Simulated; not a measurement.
# triplet C2H4AlCl: levels of theory compared

We compute a comparison of 6 runs (U-r2SCAN/def2-SVP, UBHLYP/def2-SVP, UPBE-QIDH/def2-SVP, UPBE0/def2-SVP, RPA@PBE/def2-SVP, UBCCD(T)/def2-SVP) of triplet C2H4AlCl. 

The results are computed with an electronic-structure code.

55 further runs of the same task are left out: 55 set aside as unsound or not needed. Runs told in other sessions of the task aren't counted.

**1. The molecule**

The species is C2H4AlCl (8 atoms), meant as a triplet with charge 0. As SMILES of the parent species, `C=[CH][AlH][Cl]`. Geometry: relaxed at PBE0-D4/def2-TZVP. That shape belongs to the parent species and isn't relaxed for this state.

Bond lengths: C1–C2 1.335 Å, C2–Al3 1.929 Å, Al3–Cl4 2.104 Å, C1–H5 1.088 Å, C1–H6 1.088 Å, C2–H7 1.090 Å, Al3–H8 1.576 Å. Angles: C1–C2–Al3 121.5°, C2–Al3–Cl4 116.6°, C1–C2–H7 117.1°, Al3–C2–H7 121.4°, C2–C1–H5 121.8°, C2–C1–H6 122.6°, C2–Al3–H8 125.7°, Cl4–Al3–H8 117.6°, H5–C1–H6 115.6°.

**2. A single-point energy at U-r2SCAN/def2-SVP (run 1)**

Input file in.yaml:

```yaml
crystal:
  periodic: [false, false, false]
  atoms:
    - {symbol: C, position_ang: [-0.360500, 1.303800, -0.310600]}
    - {symbol: C, position_ang: [0.455600, 0.478900, 0.350300]}
    - {symbol: Al, position_ang: [0.279600, -1.437300, 0.212700]}
    - {symbol: Cl, position_ang: [-1.264200, -2.156100, -1.022900]}
    - {symbol: H, position_ang: [-1.156200, 0.930300, -0.951000]}
    - {symbol: H, position_ang: [-0.276800, 2.387000, -0.246600]}
    - {symbol: H, position_ang: [1.226800, 0.936000, 0.970800]}
    - {symbol: H, position_ang: [1.187800, -2.499800, 0.941600]}
basis:
  gaussian:
    orbitals: def2-SVP
magnetization:
  spin_polarized: true
  initial_magnetization: 2
hamiltonian:
  xc: r2scan
accuracy: high
output: {orbitals: {seedname: orbitals}}
```

Started as:

```console
$ dft run in.yaml --threads 1 --pin off --max-ram 3480MiB --events-out events.jsonl --progress --plain --runs-dir runs
```

Standard output:

```text
Warning: RAYON_NUM_THREADS=1 ignored (pool sized by the plan → 1); use --threads N
Functional definition: r2SCAN
  name "r2SCAN"
  parameter k0 = 0.174
  parameter k1 = 0.065
  parameter a1 = 4.9479
  exchange = r2scan_x(k0 = k0, k1 = k1, a1 = a1)
  correlation = r2scan_c
1846 factors; integrals over basis functions are off by at most 6.7e-9 eV
mean field evaluation 1: about -21226.5038 eV, gradient 4.9e1 eV
mean field evaluation 2: about -21075.6516 eV, gradient 1.3e2 eV
mean field evaluation 4: about -21244.5895 eV, gradient 1.1e1 eV
mean field evaluation 8: about -21245.6584 eV, gradient 1.7e-1 eV
mean field evaluation 16: about -21245.6493 eV, gradient 1.8e-4 eV
mean field evaluation 32: about -21244.9148 eV, gradient 6.8e0 eV
mean field -21245.64925561 eV, -780.7632093255 hartree, gradient 2.4e-8 eV, S^2 2.009394; 3 other end points of the search recorded, 0 dependent functions left out
reference -21245.64925841 eV, -780.7632094284 hartree; 24, 22 occupied and 60, 62 virtual orbitals, 1846 factors
Total energy: -21245.64925841 eV, -780.7632094284 hartree
```

Wall time 54 s (1 thread of Arm Neoverse N1, shared host); peak memory 0.42 GiB.

**3. A single-point energy at UBHLYP/def2-SVP (run 2)**

Input file job.yaml:

```yaml
crystal:
  periodic: [false, false, false]
  atoms:
    - {symbol: C, position_ang: [-0.360500, 1.303800, -0.310600]}
    - {symbol: C, position_ang: [0.455600, 0.478900, 0.350300]}
    - {symbol: Al, position_ang: [0.279600, -1.437300, 0.212700]}
    - {symbol: Cl, position_ang: [-1.264200, -2.156100, -1.022900]}
    - {symbol: H, position_ang: [-1.156200, 0.930300, -0.951000]}
    - {symbol: H, position_ang: [-0.276800, 2.387000, -0.246600]}
    - {symbol: H, position_ang: [1.226800, 0.936000, 0.970800]}
    - {symbol: H, position_ang: [1.187800, -2.499800, 0.941600]}
basis:
  gaussian:
    orbitals: def2-SVP
hamiltonian:
  xc: {name: BHLYP}
magnetization:
  spin_polarized: true
  initial_magnetization: 2
accuracy: high
output: {orbitals: {seedname: orbitals}}
total_charge: 0
```

Started as:

```console
$ dft run job.yaml --threads 1 --pin off --max-ram 3480MiB --events-out events.jsonl --progress --plain --runs-dir runs
```

Standard output:

```text
Warning: RAYON_NUM_THREADS=1 ignored (pool sized by the plan → 1); use --threads N
Functional definition: BHLYP
  name "BHLYP"
  parameter a = 0.5
  exchange = (1 - a)*b88_x + a*exact_x
  correlation = lyp_c
1846 factors; integrals over basis functions are off by at most 6.7e-9 eV
mean field evaluation 1: about -21236.0750 eV, gradient 3.7e1 eV
mean field evaluation 2: about -21207.7090 eV, gradient 6.8e1 eV
mean field evaluation 4: about -21245.4092 eV, gradient 7.0e0 eV
mean field evaluation 8: about -21246.2039 eV, gradient 1.6e0 eV
mean field evaluation 16: about -21247.1429 eV, gradient 2.5e0 eV
mean field -21247.21207144 eV, -780.8206417480 hartree, gradient 4.1e-8 eV, S^2 2.006394; 2 other end points of the search recorded, 0 dependent functions left out
reference -21247.21209893 eV, -780.8206427582 hartree; 24, 22 occupied and 60, 62 virtual orbitals, 1846 factors
Total energy: -21247.21209893 eV, -780.8206427582 hartree
```

Run time: 26 s. Hardware: 1 thread of Arm Neoverse N1, shared host; peak memory 0.4 GiB.

Runs 3 to 5 aren't shown in full; the table further down has their settings and results.

**4. The energy at UBCCD(T)/def2-SVP (run 6)**

Input file run.yaml:

```yaml
crystal:
  periodic: [false, false, false]
  atoms:
    - symbol: C
      position_ang: [-0.360500, 1.303800, -0.310600]
    - symbol: C
      position_ang: [0.455600, 0.478900, 0.350300]
    - symbol: Al
      position_ang: [0.279600, -1.437300, 0.212700]
    - symbol: Cl
      position_ang: [-1.264200, -2.156100, -1.022900]
    - symbol: H
      position_ang: [-1.156200, 0.930300, -0.951000]
    - symbol: H
      position_ang: [-0.276800, 2.387000, -0.246600]
    - symbol: H
      position_ang: [1.226800, 0.936000, 0.970800]
    - symbol: H
      position_ang: [1.187800, -2.499800, 0.941600]
basis:
  gaussian:
    orbitals: def2-SVP
total_charge: 0
magnetization:
  spin_polarized: true
  initial_magnetization: 2
correlation:
  method: bccd_t
  frozen_orbitals: {Al: 5, C: 1, Cl: 5, H: 0}
accuracy: high
scf:
  omitted_lower_state_checks: [cluster_reference, increment]
```

Started as:

```console
$ dft run run.yaml --threads 1 --pin off --max-ram 3480MiB --events-out events.jsonl --progress --plain --runs-dir runs
```

Standard output, cut to the lines that bear on the results:

```text
Warning: RAYON_NUM_THREADS=1 ignored (pool sized by the plan → 1); use --threads N
Functional definition: HF
  name "HF"
[...]
1846 factors; integrals over basis functions are off by at most 6.7e-9 eV
[...]
mean field -21201.48328038 eV, -779.1401396724 hartree, gradient 1.6e-8 eV, S^2 2.015381; 3 other end points of the search recorded, 0 dependent functions left out
12 core orbitals not correlated: weight in the atoms' cores, before any rotation towards them, 1.000 or more for the frozen orbitals, at most 0.000 for the correlated occupied ones
reference -21201.48328038 eV, -779.1401396724 hartree; 12, 10 occupied and 60, 62 virtual orbitals, 1846 factors
second order -11.21722435 eV of doubles, -0.00000000 eV of singles
cycle   1  -12.27796447 eV  change    -1.1e0 eV  update   7.3e-2
[...]
cycle  27  -12.63766322 eV  change   4.5e-11 eV  update   2.7e-9
perturbative correction -0.30640425 eV, -0.0112601486 hartree
Total energy: -21214.42734786 eV, -779.6158253784 hartree
Checks for a lower state left out: cluster_reference, increment
```

It took 1.9 min on 1 thread of Arm Neoverse N1, shared host; peak memory 1 GiB.

**5. The series**

```
run               level  frozen core orbitals  energy (Eh)  HOMO energy (eV)   ⟨S²⟩  wall time
  1   U-r2SCAN/def2-SVP                     –  -780.763209             -3.77  2.009       54 s
  2     UBHLYP/def2-SVP                     –  -780.820643             -5.22  2.006       26 s
  3  UPBE-QIDH/def2-SVP                    12  -780.268407             -6.13  2.010       27 s
  4      UPBE0/def2-SVP                     –  -780.499475             -4.45  2.006       30 s
  5    RPA@PBE/def2-SVP                    12  -779.842390                 –  2.005       46 s
  6   UBCCD(T)/def2-SVP                    12  -779.615825                 –  2.015    1.9 min
```

**6. Results**

```
                                           quantity          value
                                run 6: total energy  -779.61583 Eh
run 6: correlation energy (12 core orbitals frozen)     -475.7 mEh
                              run 6: (T) correction     -11.26 mEh
           run 6: ⟨S²⟩ of the reference determinant          2.015
```

**Reading.** Totals of different functionals can't be ranked against each other. All runs together took 4.9 min, the longest 1.9 min.
